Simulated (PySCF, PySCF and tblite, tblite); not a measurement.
**C6H9N: a path driven as pyramidal inversion, and NMR exchange**

Aim: the barrier and rate of pyramidal inversion in C6H9N (`NCC1=CC12CC2`), and what it does to NMR lines.

Programs: PySCF 2.14.0 with density-fitted response routines of our own, and tblite 0.8.0. All values are computed, except where a source is named. Atoms count from 0 throughout.

### Step 1. The starting structure

16 atoms, charge 0, multiplicity 1; geometry from: force field or distance geometry start.

Bonds of the start (Å): C1–C2 1.44, C1–H10 1.09, C1–H9 1.09, C2–C3 1.31, C2–C4 1.39, C3–C4 1.38, C3–H11 1.08, C4–C5 1.44, C4–C6 1.44, C5–C6 1.57, C5–H12 1.08, C5–H13 1.09, C6–H14 1.09, C6–H15 1.07, N0–C1 1.47, N0–H7 1.01, N0–H8 1.02.

### Step 2. GFN2-xTB relaxation, start minimum

The job: settings as JSON, then the geometry in Å.

```
{"job": {"xc": "GFN2-xTB", "basis": "xTB", "kind": "relax"}, "charge": 0, "multiplicity": 1}
N      2.801900    -0.007900     0.716500
C      1.697100     0.464600    -0.138900
C      0.452400    -0.129600     0.260400
C     -0.352900    -0.880700     0.968200
C     -0.902800    -0.145800    -0.061100
C     -1.750600    -0.433000    -1.192900
C     -1.999900     0.768800    -0.207000
H      2.844400    -1.016900     0.669500
H      2.579200     0.215400     1.688100
H      1.641100     1.550300    -0.060600
H      1.927900     0.208300    -1.171800
H     -0.469700    -1.575900     1.779900
H     -2.428500    -1.273400    -1.124500
H     -1.391000    -0.189100    -2.187800
H     -2.842700     0.688700     0.477900
H     -1.813500     1.765200    -0.564400
```

The run is started by

```sh
$ OMP_NUM_THREADS=1 python ens_run.py task.json out
```

This one command runs the whole study; its stages follow in the order run.

The log of the run:

```text
step      E/eV     max force
  0    -549.49682    5.022
  1    -549.58055    5.278
  2    -549.86371    1.294
  3    -549.92362    0.712
  4    -549.95382    0.593
  5    -549.97507    0.363
  6    -550.00008    0.383
  7    -550.03139    0.575
  8    -550.05321    0.417
  9    -550.06646    0.263
 10    -550.07384    0.203
 11    -550.07914    0.269
 12    -550.08330    0.211
 13    -550.08616    0.121
 14    -550.08753    0.070
 15    -550.08803    0.056
 16    -550.08829    0.048
 17    -550.08855    0.058
 18    -550.08889    0.076
 19    -550.08925    0.069
 20    -550.08957    0.045
 21    -550.08980    0.038
 22    -550.08998    0.039
 23    -550.09015    0.038
 24    -550.09033    0.038
 25    -550.09051    0.028
 26    -550.09067    0.029
 27    -550.09079    0.034
 28    -550.09087    0.024
 29    -550.09093    0.019
 30    -550.09099    0.016
 31    -550.09103    0.017
 32    -550.09107    0.017
 33    -550.09110    0.013
 34    -550.09113    0.013
 35    -550.09117    0.017
 36    -550.09120    0.015
 37    -550.09122    0.009
 38    -550.09123    0.010
 39    -550.09124    0.010
 40    -550.09126    0.016
 41    -550.09129    0.021
 42    -550.09133    0.021
 43    -550.09136    0.019
 44    -550.09139    0.018
 45    -550.09143    0.021
 46    -550.09146    0.019
 47    -550.09148    0.009
 48    -550.09149    0.005
 49    -550.09149    0.004
 50    -550.09149    0.005
 51    -550.09149    0.004
 52    -550.09150    0.002
```

Hardware: 1 thread of Arm Neoverse V1, shared host.

Relaxing gained 0.595 eV and moved the atoms by 0.12 Å on average (rms).

### Step 3. Relaxed scan, inversion

The job: settings as JSON, then the geometry in Å.

```
{"job": {"xc": "GFN2-xTB", "basis": "xTB", "coordinate": [["t", [8, 1, 7, 0], 0.3333333333333333], ["t", [1, 7, 8, 0], 0.3333333333333333], ["t", [7, 8, 1, 0], 0.3333333333333333]], "kind": "drive"}, "charge": 0, "multiplicity": 1}
N      2.888386    -0.015115     0.752565
C      1.792201     0.442946    -0.085548
C      0.470724    -0.117587     0.254890
C     -0.275167    -0.895004     1.006538
C     -0.976921    -0.156132    -0.070310
C     -1.872615    -0.402451    -1.217823
C     -2.118807     0.760494    -0.259050
H      2.971150    -1.025039     0.696175
H      2.706661     0.220931     1.722723
H      1.744566     1.536519    -0.017621
H      2.029721     0.190610    -1.126039
H     -0.371647    -1.580428     1.813078
H     -2.558487    -1.237403    -1.183536
H     -1.530639    -0.167981    -2.216319
H     -2.967401     0.692982     0.407341
H     -1.939325     1.761604    -0.625660
```

The log of the run:

```text
point  coordinate     E/eV
  0    -28.100     -550.05002
  1    -19.400     -549.95825
  2    -10.100     -549.86506
  3     -0.400     -549.80821
  4      9.200     -549.80108
  5     18.600     -549.83916
  6     27.500     -549.88688
  7     35.400     -549.89859
```

The highest point is number 4, 5.7 kcal/mol above the first.

### Step 4. Nudged elastic band, leg 1

The job, as its differences from that of step 3:

```diff
@@ -1,2 +1,2 @@
-{"job": {"xc": "GFN2-xTB", "basis": "xTB", "coordinate": [["t", [8, 1, 7, 0], 0.3333333333333333], ["t", [1, 7, 8, 0], 0.3333333333333333], ["t", [7, 8, 1, 0], 0.3333333333333333]], "kind": "drive"}, "charge": 0, "multiplicity": 1}
+{"job": {"xc": "GFN2-xTB", "basis": "xTB", "kind": "neb"}, "charge": 0, "multiplicity": 1}
 N      2.888386    -0.015115     0.752565
```

The log of the run:

```text
image   E - E0 / eV
  0       0.0000
  1       0.0922
  2       0.2337
  3       0.1963
  4       0.1482
  5       0.0990
  6       0.0846
```

The run did not converge, so its numbers are no properties of the molecule.

### Step 5. Saddle search, leg 1

The job: settings as JSON, then the geometry in Å.

```
{"job": {"xc": "GFN2-xTB", "basis": "xTB", "kind": "saddle"}, "charge": 0, "multiplicity": 1}
N      2.765376    -0.142366     0.876115
C      1.766132     0.382273    -0.007503
C      0.416401    -0.148350     0.290897
C     -0.363111    -0.912290     1.019414
C     -1.024456    -0.156391    -0.070791
C     -1.909260    -0.393023    -1.231316
C     -2.156457     0.771472    -0.274334
H      3.338344    -0.906220     0.587996
H      3.058333     0.387375     1.668925
H      1.727911     1.478164     0.065114
H      2.007891     0.136422    -1.050840
H     -0.484287    -1.598191     1.821085
H     -2.604200    -1.221840    -1.208804
H     -1.556467    -0.161113    -2.227170
H     -3.014682     0.712747     0.381290
H     -1.967468     1.771331    -0.640079
```

The log of the run:

```text
step      E/eV     max force
  0    -549.80108   0.1698
  1    -549.79953   0.0245
  2    -549.79953   0.0144
  3    -549.79953   0.0308
  4    -549.79955   0.0230
  5    -549.79958   0.0226
  6    -549.79885   0.2365
  7    -549.79956   0.0592
  8    -549.79962   0.0132
  9    -549.79969   0.0239
 10    -549.79978   0.0312
 11    -549.79989   0.0247
 12    -549.80002   0.0488
 13    -549.80017   0.0647
 14    -549.80038   0.0339
 15    -549.80032   0.1199
 16    -549.80047   0.0226
 17    -549.80055   0.0349
 18    -549.80061   0.0367
 19    -549.80065   0.0117
 20    -549.80066   0.0260
 21    -549.80067   0.0000
lowest wavenumbers (cm-1): -751.2 50.1 97.3 130.9 183.5 272.8
```

Point group C1; 1 imaginary mode, 751i cm⁻¹, carried by H7, H8, N0. Steps downhill from it reached both ends.

### Step 6. Shieldings, start: PBE0/pcSseg-1 in tetrahydrofuran

The job: settings as JSON, then the geometry in Å.

```
{"job": {"kind": "nmr", "xc": "PBE0", "basis": "pcSseg-1", "solvent": "tetrahydrofuran", "pop": false}, "charge": 0, "multiplicity": 1}
N      2.888386    -0.015115     0.752565
C      1.792201     0.442946    -0.085548
C      0.470724    -0.117587     0.254890
C     -0.275167    -0.895004     1.006538
C     -0.976921    -0.156132    -0.070310
C     -1.872615    -0.402451    -1.217823
C     -2.118807     0.760494    -0.259050
H      2.971150    -1.025039     0.696175
H      2.706661     0.220931     1.722723
H      1.744566     1.536519    -0.017621
H      2.029721     0.190610    -1.126039
H     -0.371647    -1.580428     1.813078
H     -2.558487    -1.237403    -1.183536
H     -1.530639    -0.167981    -2.216319
H     -2.967401     0.692982     0.407341
H     -1.939325     1.761604    -0.625660
```

The log of the run:

```text
coarse grid: 13160 points
cycle   1  E = -288.2064726843  dE =  1.196e+00  |g| = 4.233e-01  |ddm| = 3.626e+00
cycle   2  E = -288.2040816686  dE =  2.391e-03  |g| = 4.604e-01  |ddm| = 8.421e-01
cycle   3  E = -288.2529127690  dE = -4.883e-02  |g| = 5.865e-02  |ddm| = 4.375e-01
cycle   4  E = -288.2534964349  dE = -5.837e-04  |g| = 2.788e-02  |ddm| = 6.995e-02
cycle   5  E = -288.2536664545  dE = -1.700e-04  |g| = 9.212e-03  |ddm| = 3.087e-02
cycle   6  E = -288.2536846216  dE = -1.817e-05  |g| = 3.027e-03  |ddm| = 9.751e-03
cycle   7  E = -288.2536868580  dE = -2.236e-06  |g| = 2.464e-04  |ddm| = 3.150e-03
final grid: 126592 points
cycle   8  E = -288.2933810213  dE = -3.418e-05  |g| = 7.946e-03  |ddm| = 3.219e-02
cycle   9  E = -288.2933791631  dE =  1.858e-06  |g| = 8.637e-03  |ddm| = 1.517e-02
cycle  10  E = -288.2933968789  dE = -1.772e-05  |g| = 8.506e-04  |ddm| = 7.521e-03
cycle  11  E = -288.2933970431  dE = -1.643e-07  |g| = 1.611e-04  |ddm| = 9.036e-04
cycle  12  E = -288.2933970473  dE = -4.216e-09  |g| = 9.643e-05  |ddm| = 2.051e-04
cycle  13  E = -288.2933970495  dE = -2.151e-09  |g| = 1.542e-05  |ddm| = 8.857e-05
cycle  14  E = -288.2933970495  dE = -5.264e-11  |g| = 3.387e-06  |ddm| = 1.765e-05
converged SCF energy = -288.2933970495

GIAO shielding tensors (ppm)
atom      isotropic    diamagn.    paramagn.     s11        s22        s33       span
  0 N      238.017     317.437     -79.421    207.711    252.344    253.996     46.285
  1 C      142.579     242.903    -100.323    126.637    136.266    164.834     38.197
  2 C       45.493     259.414    -213.921    -92.716     75.484    153.710    246.426
  3 C       75.307     255.473    -180.167    -58.348    104.064    180.204    238.552
  4 C      163.116     246.187     -83.071     97.053    171.659    220.637    123.584
  5 C      182.485     253.735     -71.250    158.376    175.489    213.591     55.216
  6 C      182.491     253.693     -71.202    158.360    175.507    213.607     55.247
  7 H       30.425      31.191      -0.766     24.149     27.710     39.417     15.268
  8 H       30.426      31.203      -0.776     24.149     27.713     39.417     15.269
  9 H       27.648      28.732      -1.084     22.010     28.073     32.862     10.852
 10 H       27.649      28.725      -1.076     22.013     28.072     32.862     10.849
 11 H       24.717      34.620      -9.902     21.622     24.604     27.927      6.305
 12 H       31.183      30.672       0.511     25.456     28.180     39.913     14.458
 13 H       31.111      31.490      -0.378     25.364     28.510     39.460     14.096
 14 H       31.183      30.670       0.514     25.456     28.180     39.914     14.458
 15 H       31.113      31.488      -0.375     25.365     28.511     39.462     14.097
```

Run time: 19 s. Hardware: 1 thread of Arm Neoverse V1, shared host; peak memory 0.85 GiB.

This run: HOMO -6.27 eV, LUMO 0.38 eV; dipole 1.10 D.

[end of part 1 of 2]
